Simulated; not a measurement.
Consider vertical energies of changing the electron count of C₂H₈SeSi, SMILES CC[Se][SiH3] (unnamed code through its Python package).

`ip.py`
```python
"""Vertical ionisation energy and electron affinity of C2H8SeSi."""

import dft as az


def energy_of(molecule, charge=0, unpaired=0):
    calc = molecule.calculation().basis(gaussian="def2-SVPD").functional("cam_b3lyp")
    if charge:
        calc = calc.charge(charge)
    if unpaired:
        calc = calc.spin("collinear", total=unpaired)
    return calc.run(threads=1).report["free_energy_ev"]

GEOMETRY = """
C    -0.25830    1.94520    0.70750
C    -0.24510    0.49140    0.43070
Se    0.71070    0.15150   -1.23040
Si    0.54130   -2.09610   -1.00480
H     0.72050    2.39660    0.78340
H    -0.86850    2.19530    1.63340
H    -0.79840    2.50490   -0.13810
H    -1.23370    0.10840    0.33140
H     0.27420    0.00940    1.32250
H     1.11610   -2.78850   -2.10790
H     1.06730   -2.55600    0.28000
H    -0.94910   -2.41720   -0.97400
"""

mol = az.Crystal.molecule()
for line in GEOMETRY.strip().splitlines():
    symbol, *xyz = line.split()
    mol = mol.atom(symbol, [float(v) for v in xyz])

# delta-SCF style differences, no relaxation
parent = energy_of(mol, 0, 0)
cation = energy_of(mol, 1, 1)
print(f"E(N)   = {parent:.5f} eV")
print(f"E(N-1) = {cation:.5f} eV  (1 unpaired)")
print(f"vertical ionisation energy {cation - parent:.3f} eV")
anion = energy_of(mol, -1, 1)
print(f"E(N+1) = {anion:.5f} eV  (1 unpaired)")
print(f"vertical electron affinity {parent - anion:.3f} eV" + ("" if anion < parent else " (unbound in this basis)"))
print(f"fundamental gap IP - EA = {cation + anion - 2 * parent:.3f} eV")
```

What does it cost to change the electron count at this fixed geometry?

At this unrelaxed geometry removing an electron costs 8.68 eV and an added one is unbound in this basis (by 1.29 eV).

What the script printed:

```console
$ python ip.py
E(N)   = -75422.16365 eV
E(N-1) = -75413.48307 eV  (1 unpaired)
vertical ionisation energy 8.681 eV
E(N+1) = -75420.87079 eV  (1 unpaired)
vertical electron affinity -1.293 eV (unbound in this basis)
fundamental gap IP - EA = 9.973 eV
```

Notes:
- These settings explore the input space; basis and method may be short of convergence.
- The geometry is a force-field or estimated start, not a minimum of this method, and the basis set is short of its limit. All parts are taken at fixed geometry, without zero-point energy. At an unrelaxed start these energies can be a whole eV from those at the minimum, and a small affinity can change sign.
- A negative electron affinity means that the anion is unbound here; its size hangs on the basis and tends to about zero as the basis grows, and so does its part in any gap built on it.
- Timing: 2.2 min on 1 thread of Intel(R) Xeon(R) Platinum 8259CL CPU @ 2.50GHz (Skylake/Cascade Lake), on a shared host, peak memory 1.3 GiB.

(Lines on the test bed's own set-up are left out of the output.)
